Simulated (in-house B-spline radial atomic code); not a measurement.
# Cn²⁷⁺: excited configurations in jj coupling

How much energy does it take to promote electrons of Cn²⁷⁺ to other shells? Each configuration is solved by itself and compared with the reference.

Program: in-house B-spline radial atomic code version 1. Level of theory: Dirac-Hartree-Fock, average of configuration, Fermi nucleus, basis-set limit. These are calculated values, not measurements, unless marked.

## 1. The system

- element: copernicium (Z = 112)
- charge: +27
- electrons: 85
- configuration: 1s2 2s2 2p6 3s2 3p6 3d10 4s2 4p6 4d10 4f14 5s2 5p6 5d10 5f-5 6s2
- Hamiltonian: Dirac-Coulomb
- nucleus: Fermi, rms radius 6.072 fm

In configurations, a minus sign after the shell means j = l − 1/2 and a plus sign j = l + 1/2; the count of electrons follows.

The configuration is taken from the isoelectronic series, and need not be the lowest at this charge.

Settings of the run:

```ini
Z = 112
electrons = 85.0
configuration = 1s2 2s2 2p6 3s2 3p6 3d10 4s2 4p6 4d10 4f14 5s2 5p6 5d10 5f-5 6s2
hamiltonian = dirac
method = hf
spin_polarised = False
nucleus = fermi
rms_radius = 6.071585889341805
mass_number = 285
atomic_mass = 285.177227
speed_of_light = 137.035999084
```

From the earlier run of the reference: total energy -47041.650765 hartree. Levels, eight at most:

| orbital | occupation | energy (eV) | <r> (bohr) |
| --- | --- | --- | --- |
| 4f7/2 | 8 | -1724.09 | 0.2534 |
| 5s1/2 | 2 | -1495.04 | 0.4485 |
| 5p1/2 | 2 | -1381.71 | 0.4556 |
| 5p3/2 | 4 | -1147.74 | 0.5276 |
| 5d3/2 | 4 | -980.63 | 0.5468 |
| 5d5/2 | 6 | -933.80 | 0.5670 |
| 5f5/2 | 5 | -734.66 | 0.6030 |
| 6s1/2 | 2 | -731.98 | 0.8048 |

## 2. 1s2 2s2 2p6 3s2 3p6 3d10 4s2 4p6 4d10 4f-6 4f+7 5s2 5p6 5d10 5f-1 5f+4 6s2 6f+1

The settings differ from step 1 so:

```diff
@@ -2,3 +2,3 @@
 electrons = 85.0
-configuration = 1s2 2s2 2p6 3s2 3p6 3d10 4s2 4p6 4d10 4f14 5s2 5p6 5d10 5f-5 6s2
+configuration = 1s2 2s2 2p6 3s2 3p6 3d10 4s2 4p6 4d10 4f-6 4f+7 5s2 5p6 5d10 5f-1 5f+4 6s2 6f+1
 hamiltonian = dirac
```

Results of the run (chosen fields of its result record, rounded):

```text
status: converged
scf [iteration, energy, orbital gradient]:
  - [1, -46906.9656552, 4.38]
  - [2, -46983.91085, 1.08]
  - [3, -46992.2296519, 0.332]
  - [4, -46993.0562079, 0.113]
  - [5, -46993.1401473, 0.0408]
  - [6, -46993.1523148, 0.00336]
  - [7, -46993.1523486, 6.55e-05]
  - [8, -46993.1523486, 2.83e-06]
  - [9, -46993.1523486, 1.66e-07]
energy [hartree]: {"total": -46993.1523486, "kinetic": 67129.5200301, "nuclear": -127814.182031, "coulomb": 14329.0339287, "exact_exchange": -637.52427687}
breit [hartree]: {"gaunt": 88.53805, "retardation": -8.949706, "frequency_dependence": -2.551846}
qed [hartree]: {"uehling": -30.99447, "wichmann_kroll": 1.958244}
recoil [hartree]: 0.04388515
orbitals [hartree, bohr; first row names the columns]:
  - ["name", "occ", "eps", "<r>"]
  - ["1s1/2", 2.0, -7099.5076, 0.009823]
  - ["2s1/2", 2.0, -1473.6403, 0.040268]
  - ["2p1/2", 2.0, -1434.4409, 0.031274]
  - ["2p3/2", 4.0, -1035.8752, 0.044632]
  - ["3s1/2", 2.0, -419.59031, 0.10669]
  - ["3p1/2", 2.0, -400.75185, 0.098697]
  - ["3p3/2", 4.0, -303.65921, 0.12235]
  - ["3d3/2", 4.0, -274.62325, 0.10442]
  - ["3d5/2", 6.0, -258.09702, 0.11082]
  - ["4s1/2", 2.0, -141.31636, 0.22827]
  - ["4p1/2", 2.0, -132.14146, 0.22382]
  - ["4p3/2", 4.0, -103.87515, 0.2655]
  - ["4d3/2", 4.0, -89.703962, 0.25648]
  - ["4d5/2", 6.0, -84.992232, 0.26772]
  - ["4f5/2", 6.0, -66.535759, 0.2465]
  - ["4f7/2", 7.0, -65.206729, 0.2513]
  - ["5s1/2", 2.0, -56.001123, 0.44544]
  - ["5p1/2", 2.0, -51.655734, 0.45143]
  - ["5p3/2", 4.0, -43.139457, 0.52297]
  - ["5d3/2", 4.0, -36.497053, 0.54048]
  - ["5d5/2", 6.0, -35.351798, 0.56023]
  - ["5f5/2", 1.0, -27.645248, 0.59253]
  - ["5f7/2", 4.0, -27.361877, 0.60153]
  - ["6s1/2", 2.0, -27.3503, 0.79643]
  - ["6f7/2", 1.0, -15.957278, 1.1337]
sum_r [bohr^k]: {"-1": 1142.089, "1": 25.29463, "2": 12.99515}
energy_minus_base [hartree]: 48.4984164
```

It took 1.9 s on 1 thread, shared host.

energy_minus_base is the energy less that of the reference run.

## 3. 1s2 2s2 2p6 3s2 3p6 3d10 4s2 4p6 4d10 4f14 5s2 5p6 5d10 5f+5 6s2

Settings of the run:

```ini
Z = 112
electrons = 85.0
configuration = 1s2 2s2 2p6 3s2 3p6 3d10 4s2 4p6 4d10 4f14 5s2 5p6 5d10 5f+5 6s2
hamiltonian = dirac
method = hf
spin_polarised = False
nucleus = fermi
rms_radius = 6.071585889341805
mass_number = 285
atomic_mass = 285.177227
speed_of_light = 137.035999084
```

Main fields:

```text
status: converged
scf [iteration, energy, orbital gradient]:
  - [1, -46962.3960988, 4.23]
  - [2, -47032.1275966, 1.04]
  - [3, -47039.3008448, 0.312]
  - [4, -47039.9992502, 0.106]
  - [5, -47040.070325, 0.0396]
  - [6, -47040.0804915, 0.00362]
  - [7, -47040.0805351, 5.58e-05]
  - [8, -47040.0805351, 2.8e-06]
  - [9, -47040.0805351, 8.7e-08]
energy [hartree]: {"total": -47040.0805351, "kinetic": 67167.68895, "nuclear": -128026.431278, "coulomb": 14463.0990431, "exact_exchange": -644.437249798}
breit [hartree]: {"gaunt": 88.54183, "retardation": -8.949688, "frequency_dependence": -2.55027}
qed [hartree]: {"uehling": -30.98956, "wichmann_kroll": 1.957939}
recoil [hartree]: 0.04386693
orbitals [hartree, bohr; first row names the columns]:
  - ["name", "occ", "eps", "<r>"]
  - ["1s1/2", 2.0, -7097.5666, 0.0098229]
  - ["2s1/2", 2.0, -1471.6118, 0.040267]
  - ["2p1/2", 2.0, -1432.4351, 0.031273]
  - ["2p3/2", 4.0, -1033.8355, 0.04463]
  - ["3s1/2", 2.0, -417.4837, 0.1067]
  - ["3p1/2", 2.0, -398.61878, 0.098699]
  - ["3p3/2", 4.0, -301.60498, 0.12239]
  - ["3d3/2", 4.0, -272.47134, 0.10442]
  - ["3d5/2", 6.0, -256.06988, 0.11088]
  - ["4s1/2", 2.0, -139.57626, 0.22873]
  - ["4p1/2", 2.0, -130.3494, 0.22433]
  - ["4p3/2", 4.0, -102.32522, 0.26634]
  - ["4d3/2", 4.0, -88.047918, 0.25753]
  - ["4d5/2", 6.0, -83.508755, 0.26885]
  - ["4f5/2", 6.0, -64.77232, 0.24819]
  - ["4f7/2", 8.0, -63.551388, 0.25322]
  - ["5s1/2", 2.0, -55.002608, 0.44829]
  - ["5p1/2", 2.0, -50.629244, 0.45457]
  - ["5p3/2", 4.0, -42.346012, 0.52745]
  - ["5d3/2", 4.0, -35.620723, 0.54633]
  - ["5d5/2", 6.0, -34.666936, 0.56645]
  - ["5f7/2", 5.0, -26.699891, 0.61184]
  - ["6s1/2", 2.0, -26.923452, 0.80425]
sum_r [bohr^k]: {"-1": 1143.984, "1": 24.62139, "2": 11.87694}
energy_minus_base [hartree]: 1.57022982
```

It took 1.6 s on 1 thread, shared host.

## 4. Run with 1s2 2s2 2p6 3s2 3p6 3d10 4s2 4p6 4d10 4f14 5s2 5p6 5d10 5f-4 5f+1 6s2

The settings differ from step 3 so:

```diff
@@ -2,3 +2,3 @@
 electrons = 85.0
-configuration = 1s2 2s2 2p6 3s2 3p6 3d10 4s2 4p6 4d10 4f14 5s2 5p6 5d10 5f+5 6s2
+configuration = 1s2 2s2 2p6 3s2 3p6 3d10 4s2 4p6 4d10 4f14 5s2 5p6 5d10 5f-4 5f+1 6s2
 hamiltonian = dirac
```

Main fields:

```text
status: converged
scf [iteration, energy, orbital gradient]:
  - [1, -46963.0464504, 4.2]
  - [2, -47032.9704036, 1.06]
  - [3, -47040.4484865, 0.314]
  - [4, -47041.1705581, 0.106]
  - [5, -47041.242231, 0.0408]
  - [6, -47041.2529172, 0.00382]
  - [7, -47041.2529662, 7.14e-05]
  - [8, -47041.2529662, 2.81e-06]
  - [9, -47041.2529662, 1.95e-07]
energy [hartree]: {"total": -47041.2529662, "kinetic": 67170.8340549, "nuclear": -128036.291443, "coulomb": 14468.2846081, "exact_exchange": -644.080186642}
breit [hartree]: {"gaunt": 88.56915, "retardation": -8.949557, "frequency_dependence": -2.549527}
qed [hartree]: {"uehling": -30.98918, "wichmann_kroll": 1.957914}
recoil [hartree]: 0.04386491
orbitals [hartree, bohr; first row names the columns]:
  - ["name", "occ", "eps", "<r>"]
  - ["1s1/2", 2.0, -7097.4749, 0.0098229]
  - ["2s1/2", 2.0, -1471.5149, 0.040267]
  - ["2p1/2", 2.0, -1432.3403, 0.031273]
  - ["2p3/2", 4.0, -1033.7359, 0.04463]
  - ["3s1/2", 2.0, -417.39695, 0.1067]
  - ["3p1/2", 2.0, -398.58055, 0.09871]
  - ["3p3/2", 4.0, -301.48996, 0.12239]
  - ["3d3/2", 4.0, -272.48775, 0.10445]
  - ["3d5/2", 6.0, -255.91009, 0.11087]
  - ["4s1/2", 2.0, -139.50858, 0.22874]
  - ["4p1/2", 2.0, -130.30531, 0.22432]
  - ["4p3/2", 4.0, -102.2521, 0.26632]
  - ["4d3/2", 4.0, -88.0135, 0.25765]
  - ["4d5/2", 6.0, -83.422665, 0.26877]
  - ["4f5/2", 6.0, -64.826214, 0.24805]
  - ["4f7/2", 8.0, -63.399102, 0.25338]
  - ["5s1/2", 2.0, -54.955027, 0.44842]
  - ["5p1/2", 2.0, -50.748344, 0.45535]
  - ["5p3/2", 4.0, -42.213106, 0.52754]
  - ["5d3/2", 4.0, -35.955124, 0.54673]
  - ["5d5/2", 6.0, -34.387452, 0.56692]
  - ["5f5/2", 4.0, -26.982593, 0.60297]
  - ["5f7/2", 1.0, -26.597486, 0.61282]
  - ["6s1/2", 2.0, -26.905066, 0.80469]
sum_r [bohr^k]: {"-1": 1144.072, "1": 24.59487, "2": 11.84043}
energy_minus_base [hartree]: 0.397798714
```

Run time: 1.7 s. Hardware: 1 thread, shared host.

## 5. Configuration 1s2 2s2 2p6 3s2 3p6 3d10 4s2 4p6 4d10 4f14 5s2 5p6 5d10 5f-2 5f+3 6s2

The settings differ from step 4 so:

```diff
@@ -2,3 +2,3 @@
 electrons = 85.0
-configuration = 1s2 2s2 2p6 3s2 3p6 3d10 4s2 4p6 4d10 4f14 5s2 5p6 5d10 5f-4 5f+1 6s2
+configuration = 1s2 2s2 2p6 3s2 3p6 3d10 4s2 4p6 4d10 4f14 5s2 5p6 5d10 5f-2 5f+3 6s2
 hamiltonian = dirac
```

Main fields:

```text
status: converged
scf [iteration, energy, orbital gradient]:
  - [1, -46962.6550825, 4.22]
  - [2, -47032.1353837, 1.03]
  - [3, -47039.7715985, 0.311]
  - [4, -47040.5008969, 0.104]
  - [5, -47040.5719983, 0.039]
  - [6, -47040.5828997, 0.00379]
  - [7, -47040.5829505, 7.71e-05]
  - [8, -47040.5829505, 2.87e-06]
  - [9, -47040.5829505, 2.12e-07]
energy [hartree]: {"total": -47040.5829505, "kinetic": 67169.1841619, "nuclear": -128031.160093, "coulomb": 14464.5501347, "exact_exchange": -643.157154544}
breit [hartree]: {"gaunt": 88.55402, "retardation": -8.949621, "frequency_dependence": -2.549899}
qed [hartree]: {"uehling": -30.98937, "wichmann_kroll": 1.957927}
recoil [hartree]: 0.04386584
orbitals [hartree, bohr; first row names the columns]:
  - ["name", "occ", "eps", "<r>"]
  - ["1s1/2", 2.0, -7097.5226, 0.0098229]
  - ["2s1/2", 2.0, -1471.5652, 0.040267]
  - ["2p1/2", 2.0, -1432.3896, 0.031273]
  - ["2p3/2", 4.0, -1033.7876, 0.04463]
  - ["3s1/2", 2.0, -417.44227, 0.1067]
  - ["3p1/2", 2.0, -398.60163, 0.098704]
  - ["3p3/2", 4.0, -301.54936, 0.12239]
  - ["3d3/2", 4.0, -272.48152, 0.10444]
  - ["3d5/2", 6.0, -255.99187, 0.11088]
  - ["4s1/2", 2.0, -139.54407, 0.22873]
  - ["4p1/2", 2.0, -130.32901, 0.22433]
  - ["4p3/2", 4.0, -102.2902, 0.26633]
  - ["4d3/2", 4.0, -88.032274, 0.25759]
  - ["4d5/2", 6.0, -83.467231, 0.26881]
  - ["4f5/2", 6.0, -64.800842, 0.24812]
  - ["4f7/2", 8.0, -63.476757, 0.2533]
  - ["5s1/2", 2.0, -54.979934, 0.44836]
  - ["5p1/2", 2.0, -50.689897, 0.45496]
  - ["5p3/2", 4.0, -42.280471, 0.52749]
  - ["5d3/2", 4.0, -35.788858, 0.54653]
  - ["5d5/2", 6.0, -34.528008, 0.56668]
  - ["5f5/2", 2.0, -26.950318, 0.60292]
  - ["5f7/2", 3.0, -26.64947, 0.61232]
  - ["6s1/2", 2.0, -26.914746, 0.80446]
sum_r [bohr^k]: {"-1": 1144.026, "1": 24.60883, "2": 11.85974}
energy_minus_base [hartree]: 1.06781441
```

Run time: 1.7 s. Hardware: 1 thread, shared host.

## 6. The excitation energies

| net move | configuration | energy above the reference (eV) | largest <r> (bohr) |
| --- | --- | --- | --- |
| 5f5/2 → 5f7/2 | 1s2 2s2 2p6 3s2 3p6 3d10 4s2 4p6 4d10 4f14 5s2 5p6 5d10 5f-4 5f+1 6s2 | 10.825 | 0.805 |
| 3×5f5/2 → 3×5f7/2 | 1s2 2s2 2p6 3s2 3p6 3d10 4s2 4p6 4d10 4f14 5s2 5p6 5d10 5f-2 5f+3 6s2 | 29.057 | 0.804 |
| 5×5f5/2 → 5×5f7/2 | 1s2 2s2 2p6 3s2 3p6 3d10 4s2 4p6 4d10 4f14 5s2 5p6 5d10 5f+5 6s2 | 42.728 | 0.804 |
| 4f7/2, 4×5f5/2 → 4×5f7/2, 6f7/2 | 1s2 2s2 2p6 3s2 3p6 3d10 4s2 4p6 4d10 4f-6 4f+7 5s2 5p6 5d10 5f-1 5f+4 6s2 6f+1 | 1319.71 | 1.13 |

**Reading.** At the bottom stands 5f5/2 → 5f7/2 (10.825 eV), at the top 4f7/2, 4×5f5/2 → 4×5f7/2, 6f7/2 (1319.71 eV). 1 of them lies more than 2 % above the ionisation threshold that Koopmans' theorem gives (731.98 eV), where such states can decay by emitting an electron. Two partly filled shells share a symmetry and can mix in the average, which may lower the energy, for: 4f7/2, 4×5f5/2 → 4×5f7/2, 6f7/2. These are averages over configurations, without correlation, not spectroscopic levels.
